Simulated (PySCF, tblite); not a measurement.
**C3H6FGaO: geometry, infrared bands, NMR shifts and spin-spin couplings**

Wanted: the infrared bands, NMR shifts and spin-spin couplings of C3H6FGaO (`C=C(C)[O][GaH][F]`), by calculation.

The runs use tblite 0.8.0 and PySCF 2.14.0, with density-fitted response routines of our own; the level of theory stands in each step. All values are computed, except where a source is named. Atoms count from 0, in the outputs and in this text.

### 1 Starting geometry

12 atoms, charge 0, multiplicity 1; geometry from: force field or distance geometry start.

Bonds of the start (Å): C0–C1 1.31, C1–C2 1.48, C1–O3 1.40, O3–Ga4 2.05, Ga4–F5 1.64, C0–H6 1.08, C0–H7 1.08, C2–H8 1.10, C2–H9 1.10, C2–H10 1.12, Ga4–H11 1.51.

### 2 Relaxing the molecule with GFN2-xTB

The job: settings as JSON, then the geometry in Å.

```
{"job": {"kind": "relax", "xc": "GFN2-xTB", "basis": "xTB"}, "charge": 0, "multiplicity": 1}
C     -0.910100     1.220600     0.193700
C     -0.484600    -0.008300     0.369600
C     -1.161500    -1.216300    -0.165100
O      0.684000    -0.171300     1.115300
Ga     2.409400     0.281500     0.102600
F      2.420400     1.922100     0.123900
H     -0.340600     2.028200     0.632200
H     -1.805200     1.468700    -0.362600
H     -1.195300    -2.044400     0.564900
H     -0.549900    -1.560900    -1.015600
H     -2.171600    -0.984900    -0.590500
H      3.106300    -0.935700    -0.450400
```

Run with:

```
OMP_NUM_THREADS=1 python probes_run.py task.json out
```

The driver reads the jobs from task.json and runs them one after another.

Log:

```text
step      E/eV     max force
  0    -531.01713    3.358
  1    -531.27058    2.468
  2    -531.53497    1.345
  3    -531.58833    0.752
  4    -531.61665    0.649
  5    -531.66168    0.749
  6    -531.68618    0.681
  7    -531.70308    0.280
  8    -531.71074    0.256
  9    -531.71759    0.253
 10    -531.72458    0.318
 11    -531.73211    0.301
 12    -531.73807    0.209
 13    -531.74327    0.204
 14    -531.74892    0.231
 15    -531.75594    0.341
 16    -531.76517    0.392
 17    -531.77618    0.311
 18    -531.78728    0.292
 19    -531.79674    0.251
 20    -531.80593    0.371
 21    -531.81805    0.370
 22    -531.82924    0.283
 23    -531.83818    0.252
 24    -531.84764    0.283
 25    -531.85788    0.309
 26    -531.86952    0.325
 27    -531.88165    0.306
 28    -531.89249    0.273
 29    -531.90283    0.289
 30    -531.91305    0.349
 31    -531.92150    0.289
 32    -531.92969    0.214
 33    -531.93622    0.168
 34    -531.93966    0.161
 35    -531.94536    0.178
 36    -531.95024    0.150
 37    -531.95356    0.178
 38    -531.95578    0.156
 39    -531.95817    0.144
 40    -531.96024    0.108
 41    -531.96177    0.096
 42    -531.96274    0.091
 43    -531.96349    0.078
 44    -531.96425    0.073
 45    -531.96516    0.064
 46    -531.96578    0.054
 47    -531.96608    0.044
 48    -531.96633    0.045
 49    -531.96672    0.062
 50    -531.96720    0.056
 51    -531.96757    0.046
 52    -531.96776    0.031
 53    -531.96787    0.030
 54    -531.96801    0.026
 55    -531.96820    0.032
 56    -531.96839    0.033
 57    -531.96857    0.034
 58    -531.96876    0.042
 59    -531.96907    0.046
 60    -531.96956    0.064
 61    -531.97021    0.072
 62    -531.97096    0.074
 63    -531.97180    0.096
 64    -531.97284    0.118
 65    -531.97419    0.123
 66    -531.97573    0.121
 67    -531.97703    0.086
 68    -531.97782    0.052
 69    -531.97814    0.074
 70    -531.97849    0.037
 71    -531.97866    0.024
 72    -531.97878    0.022
 73    -531.97884    0.021
 74    -531.97892    0.015
 75    -531.97896    0.014
 76    -531.97900    0.015
 77    -531.97904    0.015
 78    -531.97909    0.016
 79    -531.97914    0.020
 80    -531.97919    0.022
 81    -531.97923    0.021
 82    -531.97929    0.017
 83    -531.97935    0.015
 84    -531.97940    0.016
 85    -531.97943    0.014
 86    -531.97945    0.012
 87    -531.97948    0.016
 88    -531.97956    0.020
 89    -531.97970    0.028
 90    -531.97993    0.039
 91    -531.98023    0.047
 92    -531.98056    0.054
 93    -531.98088    0.060
 94    -531.98121    0.056
 95    -531.98147    0.042
 96    -531.98145    0.063
 97    -531.98175    0.021
 98    -531.98184    0.019
 99    -531.98195    0.026
100    -531.98200    0.021
101    -531.98208    0.021
102    -531.98215    0.019
103    -531.98226    0.018
104    -531.98239    0.023
105    -531.98251    0.019
106    -531.98256    0.012
107    -531.98258    0.007
```

Hardware: 1 thread of Arm Neoverse N1, shared host.

The steps of the relaxation: (not every step is listed)

```
step  energy from step 0 (eV)  largest force (eV/Å)
   0                   0.0000                3.3583
   1                  -0.2535                2.4677
   2                  -0.5178                1.3452
   3                  -0.5712                0.7515
   4                  -0.5995                0.6486
   5                  -0.6446                0.7492
   6                  -0.6691                0.6810
   7                  -0.6860                0.2804
   8                  -0.6936                0.2555
  17                  -0.7591                0.3114
  26                  -0.8524                0.3252
  35                  -0.9282                0.1780
  44                  -0.9471                0.0732
  53                  -0.9507                0.0297
  62                  -0.9538                0.0743
  71                  -0.9615                0.0236
  80                  -0.9621                0.0218
  89                  -0.9626                0.0275
  98                  -0.9647                0.0187
 102                  -0.9650                0.0193
 103                  -0.9651                0.0184
 104                  -0.9653                0.0225
 105                  -0.9654                0.0191
 106                  -0.9654                0.0124
 107                  -0.9655                0.0073
```

Distances of close pairs at the start and the end, largest changes first:

```
  bond  before (Å)  after (Å)  change (Å)
O3–Ga4       2.051      1.732      -0.319
Ga4–F5       1.641      1.746      +0.105
C2–H10       1.120      1.085      -0.035
 C1–O3       1.396      1.367      -0.029
 C2–H8       1.104      1.089      -0.016
 C1–C2       1.484      1.499      +0.014
 C2–H9       1.103      1.090      -0.013
 C0–C1       1.312      1.325      +0.013
```

The next job starts from the end point, and lists it.

### 3 Harmonic vibrations with GFN2-xTB

The job: settings as JSON, then the geometry in Å.

```
{"job": {"kind": "ir", "xc": "GFN2-xTB", "basis": "xTB"}, "charge": 0, "multiplicity": 1}
C     -0.931440     1.169914     0.361014
C     -0.475238    -0.055997     0.149662
C     -1.310403    -1.213907    -0.306492
O      0.835024    -0.389453     0.351996
Ga     2.407660     0.315715     0.176971
F      2.708963     1.816464    -0.662312
H     -0.256346     1.956316     0.669287
H     -1.969480     1.415649     0.235788
H     -1.211667    -2.036415     0.399929
H     -0.953125    -1.561278    -1.275664
H     -2.353480    -0.926585    -0.388105
H      3.510731    -0.491108     0.806027
```

Log:

```text
mode    cm-1     km/mol
  1      32.2      0.83
  2      47.4      1.59
  3      90.2     11.62
  4     115.4      2.66
  5     170.6     38.39
  6     297.8      9.26
  7     308.9     32.83
  8     435.5     23.16
  9     460.1     64.20
 10     479.1      2.70
 11     485.1      3.75
 12     531.3     69.64
 13     707.0      4.79
 14     835.8     46.38
 15     902.1     24.64
 16     977.2     80.28
 17    1013.6     13.28
 18    1035.7      6.62
 19    1222.8    148.12
 20    1372.0      9.72
 21    1390.7      9.16
 22    1454.6      6.62
 23    1468.8     10.51
 24    1701.8     95.35
 25    1887.9    190.96
 26    3005.4     16.82
 27    3024.0     12.94
 28    3051.8     25.82
 29    3065.2     19.65
 30    3149.0     21.11
```

Hardware: 1 thread of Arm Neoverse N1, shared host.

Which atoms move in the most intense modes:

```
cm⁻¹  km/mol                               atoms
 171    38.4          O3 33 %, Ga4 26 %, F5 23 %
 460    64.2                   F5 53 %, Ga4 14 %
 531    69.6                             O3 50 %
 836    46.4           H6 43 %, H7 32 %, C0 23 %
 977    80.3  H7 31 %, O3 28 %, C0 23 %, H6 11 %
1223   148.1                             C1 62 %
1702    95.3                    C1 56 %, C0 38 %
1888   191.0                            H11 99 %
```

### 4 NMR shieldings: PBE0/pcSseg-1

Settings changed since step 3:

```diff
@@ -1,2 +1,2 @@
-{"job": {"kind": "ir", "xc": "GFN2-xTB", "basis": "xTB"}, "charge": 0, "multiplicity": 1}
+{"job": {"kind": "nmr", "xc": "PBE0", "basis": "pcSseg-1"}, "charge": 0, "multiplicity": 1}
 C     -0.931440     1.169914     0.361014
```

Level: GIAO PBE0/pcSseg-1 NMR shielding, non-relativistic, gas phase.

Log:

```text
coarse grid: 48272 points
cycle   1  E = -2216.8664400208  dE =  1.031e-01  |g| = 1.328e+00  |ddm| = 3.269e+00
cycle   2  E = -2216.4471883737  dE =  4.193e-01  |g| = 2.086e+00  |ddm| = 1.836e+00
cycle   3  E = -2217.0753378700  dE = -6.281e-01  |g| = 2.619e-01  |ddm| = 1.301e+00
cycle   4  E = -2217.0855421286  dE = -1.020e-02  |g| = 1.005e-01  |ddm| = 2.050e-01
cycle   5  E = -2217.0871182277  dE = -1.576e-03  |g| = 3.967e-02  |ddm| = 9.392e-02
cycle   6  E = -2217.0874494813  dE = -3.313e-04  |g| = 6.841e-03  |ddm| = 2.973e-02
cycle   7  E = -2217.0874557819  dE = -6.301e-06  |g| = 2.183e-03  |ddm| = 5.052e-03
final grid: 101960 points
cycle   8  E = -2217.0875857272  dE =  1.194e-06  |g| = 3.353e-03  |ddm| = 3.645e-03
cycle   9  E = -2217.0875823424  dE =  3.385e-06  |g| = 5.364e-03  |ddm| = 5.313e-03
cycle  10  E = -2217.0875879802  dE = -5.638e-06  |g| = 2.862e-04  |ddm| = 3.239e-03
cycle  11  E = -2217.0875879965  dE = -1.635e-08  |g| = 3.738e-05  |ddm| = 1.818e-04
cycle  12  E = -2217.0875879968  dE = -2.178e-10  |g| = 1.114e-05  |ddm| = 2.807e-05
converged SCF energy = -2217.0875879968

GIAO shielding tensors (ppm)
atom      isotropic    diamagn.    paramagn.     s11        s22        s33       span
  0 C       89.011     256.361    -167.350     -6.256    130.981    142.309    148.566
  1 C       18.781     252.533    -233.752    -94.689     54.804     96.226    190.914
  2 C      162.495     247.029     -84.534    144.909    154.110    188.467     43.558
  3 O      159.825     403.566    -243.741     54.594    198.597    226.284    171.689
  4 Ga    1519.963    2640.450   -1120.487   1287.423   1571.950   1700.514    413.091
  5 F      325.444     476.229    -150.785    184.000    386.529    405.802    221.803
  6 H       27.185      32.417      -5.232     24.272     25.724     31.558      7.285
  7 H       27.238      31.401      -4.163     25.249     25.380     31.086      5.837
  8 H       29.654      28.507       1.146     26.024     28.018     34.918      8.894
  9 H       29.724      29.193       0.531     26.093     28.346     34.731      8.638
 10 H       29.937      29.278       0.660     25.873     28.713     35.226      9.353
 11 H       26.810      27.944      -1.134     19.921     20.912     39.598     19.677
```

It took 34 s on 1 thread of Arm Neoverse N1, shared host; peak memory 0.8 GiB.

Shifts follow as δ = σ(reference) − σ, with reference shieldings (ppm) from runs at the same level and on the same kind of geometry: 1H TMS 31.72, 13C TMS 186.9, 19F CFCl3 170.9, 17O H2O 336.1. The references are single molecules in the gas phase, so shifts against H2O, NH3, PH3, H3PO4 or CFCl3 are not on the usual liquid scales and can be off by tens of ppm. Atoms listed in one row are averaged.

```
      atoms                                                  environment  σ (ppm)  δ (ppm)
         C1                                 alkene carbon bearing oxygen     18.8    168.1
         C0                β carbon of an enol-ether or enamine type C=C     89.0     97.9
         C2                                        allylic methyl carbon    162.5     24.4
        H11                              hydrogen on a Ga bonded to F, O    26.81     4.91
         H6  hydrogen on a β carbon of an enol-ether or enamine type C=C    27.18     4.53
         H7  hydrogen on a β carbon of an enol-ether or enamine type C=C    27.24     4.48
H8, H9, H10                         hydrogen on an allylic methyl carbon    29.77     1.95
         O3                                       oxygen bonded to C, Ga    159.8    176.3
        Ga4                                         Ga bonded to F, O, H     1520        –
         F5                                        fluorine bonded to Ga    325.4   -154.5
```

Charges from the same density, by scheme (e):

```
atoms  Mulliken    IAO  Hirshfeld  ESP fit
   C0     -0.19  -0.41      -0.16    -0.90
   C1      0.04   0.23       0.08     0.73
   C2     -0.19  -0.43      -0.12    -0.68
   O3     -0.71  -0.57      -0.25    -0.65
  Ga4      1.05   1.08       0.62     1.09
   F5     -0.49  -0.53      -0.31    -0.46
```

Mayer bond orders: C0–C1 1.91, C1–C2 1.05, C1–O3 0.91, O3–Ga4 0.83, Ga4–F5 0.85.

### 5 Spin-spin couplings: B3LYP/pcSseg-1+pcJ-1

Settings changed since step 4:

```diff
@@ -1,2 +1,2 @@
-{"job": {"kind": "nmr", "xc": "PBE0", "basis": "pcSseg-1"}, "charge": 0, "multiplicity": 1}
+{"job": {"kind": "j", "xc": "B3LYP", "basis": "pcJ-1"}, "charge": 0, "multiplicity": 1}
 C     -0.931440     1.169914     0.361014
```

Level: B3LYP/pcJ-1 Ga:pcSseg-1 indirect spin-spin coupling, non-relativistic, gas phase.

Log:

```text
coarse grid: 48272 points
cycle   1  E = -2217.5009512519  dE =  9.192e-02  |g| = 1.444e+00  |ddm| = 3.097e+00
cycle   2  E = -2216.8209951402  dE =  6.800e-01  |g| = 2.486e+00  |ddm| = 2.141e+00
cycle   3  E = -2217.7376813879  dE = -9.167e-01  |g| = 3.608e-01  |ddm| = 1.602e+00
cycle   4  E = -2217.7568624250  dE = -1.918e-02  |g| = 1.414e-01  |ddm| = 2.800e-01
cycle   5  E = -2217.7598254751  dE = -2.963e-03  |g| = 6.448e-02  |ddm| = 1.318e-01
cycle   6  E = -2217.7606486356  dE = -8.232e-04  |g| = 1.074e-02  |ddm| = 4.446e-02
cycle   7  E = -2217.7606648006  dE = -1.617e-05  |g| = 3.587e-03  |ddm| = 8.682e-03
cycle   8  E = -2217.7606673390  dE = -2.538e-06  |g| = 1.083e-03  |ddm| = 2.745e-03
final grid: 101960 points
cycle   9  E = -2217.7608188499  dE =  2.972e-07  |g| = 1.874e-03  |ddm| = 2.184e-03
cycle  10  E = -2217.7608175471  dE =  1.303e-06  |g| = 3.338e-03  |ddm| = 2.857e-03
cycle  11  E = -2217.7608194539  dE = -1.907e-06  |g| = 2.460e-04  |ddm| = 1.823e-03
cycle  12  E = -2217.7608194639  dE = -1.006e-08  |g| = 4.140e-05  |ddm| = 1.644e-04
cycle  13  E = -2217.7608194643  dE = -3.956e-10  |g| = 1.392e-05  |ddm| = 4.220e-05
converged SCF energy = -2217.7608194643

Indirect spin-spin couplings (Hz)
  i      j    bonds     total        FC       PSO       DSO        SD
  0 C    1 C    1     88.743    97.549    -9.064     0.257         -
  0 C    2 C    2      9.558     9.816    -0.219    -0.039         -
  0 C    3 O    2      0.327    -0.807     1.143    -0.009         -
  0 C    6 H    1    160.324   158.626     0.865     0.833         -
  0 C    7 H    1    170.282   168.817     0.736     0.729         -
  0 C    8 H    3      4.948     4.972     0.360    -0.384         -
  0 C    9 H    3      4.656     4.686     0.321    -0.351         -
  0 C   10 H    3      2.437     2.654    -0.263     0.046         -
  0 C   11 H    4     -0.958    -0.516     0.172    -0.614         -
  1 C    2 C    1     51.327    52.545    -1.481     0.262         -
  1 C    3 O    1     23.232    19.893     3.548    -0.209         -
  1 C    5 F    3     -1.770    -1.263    -0.318    -0.202     0.012
  1 C    6 H    2     -5.286    -3.636    -1.440    -0.210         -
  1 C    7 H    2      6.990     8.648    -1.376    -0.282         -
  1 C    8 H    2     -9.535    -9.604     0.021     0.048         -
  1 C    9 H    2     -9.373    -9.452     0.016     0.063         -
  1 C   10 H    2      0.300     0.534    -0.252     0.018         -
  1 C   11 H    3      4.333     4.831     0.240    -0.738         -
  2 C    3 O    2     -9.820   -10.285     0.498    -0.033         -
  2 C    5 F    4      1.071     1.256     0.121    -0.259    -0.048
  2 C    6 H    3      8.016     8.057     0.426    -0.467         -
  2 C    7 H    3      3.591     3.654    -0.049    -0.014         -
  2 C    8 H    1    134.039   132.214     1.119     0.706         -
  2 C    9 H    1    133.246   131.365     1.166     0.715         -
  2 C   10 H    1    135.350   133.566     1.100     0.684         -
  2 C   11 H    4      0.822     1.006     0.174    -0.358         -
  3 O    5 F    2     27.634     9.895    20.429     0.452    -3.142
  3 O    6 H    3     -3.410    -3.714     0.433    -0.129         -
  3 O    7 H    3     -5.905    -6.144     0.025     0.214         -
  3 O    8 H    3     -1.026    -0.896     0.023    -0.152         -
  3 O    9 H    3     -0.319    -0.164    -0.034    -0.121         -
  3 O   10 H    3    -10.334   -10.423    -0.085     0.174         -
  3 O   11 H    2    -40.491   -41.064     0.125     0.448         -
  5 F    6 H    5      0.906     0.658    -0.894     1.100     0.043
  5 F    7 H    5     -0.961    -0.923     0.847    -0.645    -0.240
  5 F    8 H    5     -1.230    -0.508     0.526    -1.304     0.056
  5 F    9 H    5     -0.861    -0.279     0.099    -0.648    -0.034
  5 F   10 H    5     -0.300     0.139     0.468    -0.893    -0.013
  5 F   11 H    2     89.649    96.872    -1.843    -4.756    -0.625
  6 H    7 H    2     -1.487    -2.094     3.794    -3.188         -
  6 H    8 H    4     -1.228    -1.210     1.639    -1.657         -
  6 H    9 H    4     -1.755    -1.739     1.589    -1.605         -
  6 H   10 H    4      1.396     1.423     1.536    -1.563         -
  6 H   11 H    5     -1.133     0.698     0.550    -2.380         -
  7 H    8 H    4     -1.771    -1.720     1.153    -1.205         -
  7 H    9 H    4     -2.094    -2.049     1.048    -1.093         -
  7 H   10 H    4      0.533     0.457    -1.427     1.503         -
  7 H   11 H    5     -0.326     0.653     1.021    -1.999         -
  8 H    9 H    2    -18.106   -18.415     2.695    -2.386         -
  8 H   10 H    2    -12.964   -13.162     2.845    -2.647         -
  8 H   11 H    5     -0.392     0.023     0.323    -0.739         -
  9 H   10 H    2    -13.285   -13.499     2.820    -2.606         -
  9 H   11 H    5     -0.618     0.090     0.447    -1.154         -
 10 H   11 H    5      0.452     1.067     0.904    -1.519         -
```

It took 85 s on 1 thread of Arm Neoverse N1, shared host; peak memory 0.97 GiB.

A choice of the couplings up to four bonds, sorted by the number of bonds, with means over like pairs; isotopes 13C, 19F, 1H, 17O:

```
  pair  bonds  J (Hz)  Fermi contact (Hz)  dihedral (°)
 C0–H7      1   170.3               168.8             –
 C0–H6      1   160.3               158.6             –
 C2–H8      1   134.2               132.4             –
 C0–C1      1    88.7                97.5             –
 C1–C2      1    51.3                52.5             –
 C1–O3      1    23.2                19.9             –
F5–H11      2    89.6                96.9             –
O3–H11      2   -40.5               -41.1             –
 O3–F5      2    27.6                 9.9             –
 H8–H9      2   -14.8               -15.0             –
 C2–O3      2    -9.8               -10.3             –
 C0–C2      2     9.6                 9.8             –
 C1–H7      2     7.0                 8.6             –
 C1–H8      2    -6.2                -6.2             –
 C1–H6      2    -5.3                -3.6             –
 C2–H6      3     8.0                 8.1          -179
 O3–H7      3    -5.9                -6.1          -178
C1–H11      3     4.3                 4.8           170
 C0–H8      3     4.0                 4.1             –
 O3–H8      3    -3.9                -3.8             –
 C2–H7      3     3.6                 3.7             1
 O3–H6      3    -3.4                -3.7             2
 C1–F5      3    -1.8                -1.3           -11
 H7–H8      4    -1.1                -1.1             –
 C2–F5      4     1.1                 1.3             –
```

The spin-dipole term was solved for some atoms only; pairs without it lack that part.

The response was solved for the nuclei of C, F, H alone, so couplings that need other nuclei can be missing.

Quadrupole couplings from the field gradients of the same density:

```
atom  isotope  eQq/h (MHz)     η
 Ga4     69Ga        117.8  0.40
  O3      17O       -9.348  0.18
```

Joined with the shifts from before (PBE0/pcSseg-1, unscaled), the couplings predict the line list below for 400 MHz. Couplings to quadrupolar nuclei are left out.

1H NMR δ 4.91 (br, 1H), 4.53 (d, J = 1.5 Hz, 1H), 4.48 (quint of d, J = 1.2, 1.0 Hz, 1H), 1.95 (d, J = 1.1 Hz, 3H).

### 6 What came out

| quantity | value |
| --- | --- |
| strongest single infrared mode (GFN2-xTB) | 1888 cm⁻¹, 191 km/mol |
| zero-point energy (GFN2-xTB) | 49.6 kcal/mol |
| 13C shifts against TMS (PBE0/pcSseg-1) | 168.1, 97.9, 24.4 ppm |
| 1H shifts against TMS (PBE0/pcSseg-1, means over atoms taken as alike) | 4.91, 4.53, 4.48, 1.95 ppm |
| 17O shifts against H2O (PBE0/pcSseg-1) | 176.3 ppm |
| 19F shifts against CFCl3 (PBE0/pcSseg-1) | -154.5 ppm |
| shieldings of Ga (PBE0/pcSseg-1) | Ga4 1520.0 ppm |
| largest coupling of the table (B3LYP/pcSseg-1+pcJ-1) | 1J(C,H) C0–H7, 170.3 Hz |

What this shows: Over 107 steps the energy fell by 0.965 eV; of the close pairs, O3–Ga4 changed most, 2.051 to 1.732 Å. All 30 modes are real, so the xTB geometry is a minimum. The strongest single mode, at 1888 cm⁻¹, moves mainly H11. Unscaled tight-binding wavenumbers are off by several per cent, some by more. Its intensities can rank the bands wrongly. C1 (alkene carbon bearing oxygen) lies farthest downfield among carbon, at 168.1 ppm; an sp2 carbon further deshielded by the attached heteroatom. At PBE0/pcSseg-1: Shielding is most anisotropic at Ga4 (span 413 ppm, paramagnetic term -1120 ppm). In the run at B3LYP/pcSseg-1+pcJ-1, the largest coupling of the table is C0–H7, 170.3 Hz, of which the Fermi-contact term gives 168.8 Hz. Couplings across rotatable bonds belong to this one conformer; where others are populated, the observed values are averages. Spin-orbit coupling is left out, which matters for shieldings and couplings at and beside the heavy atoms.
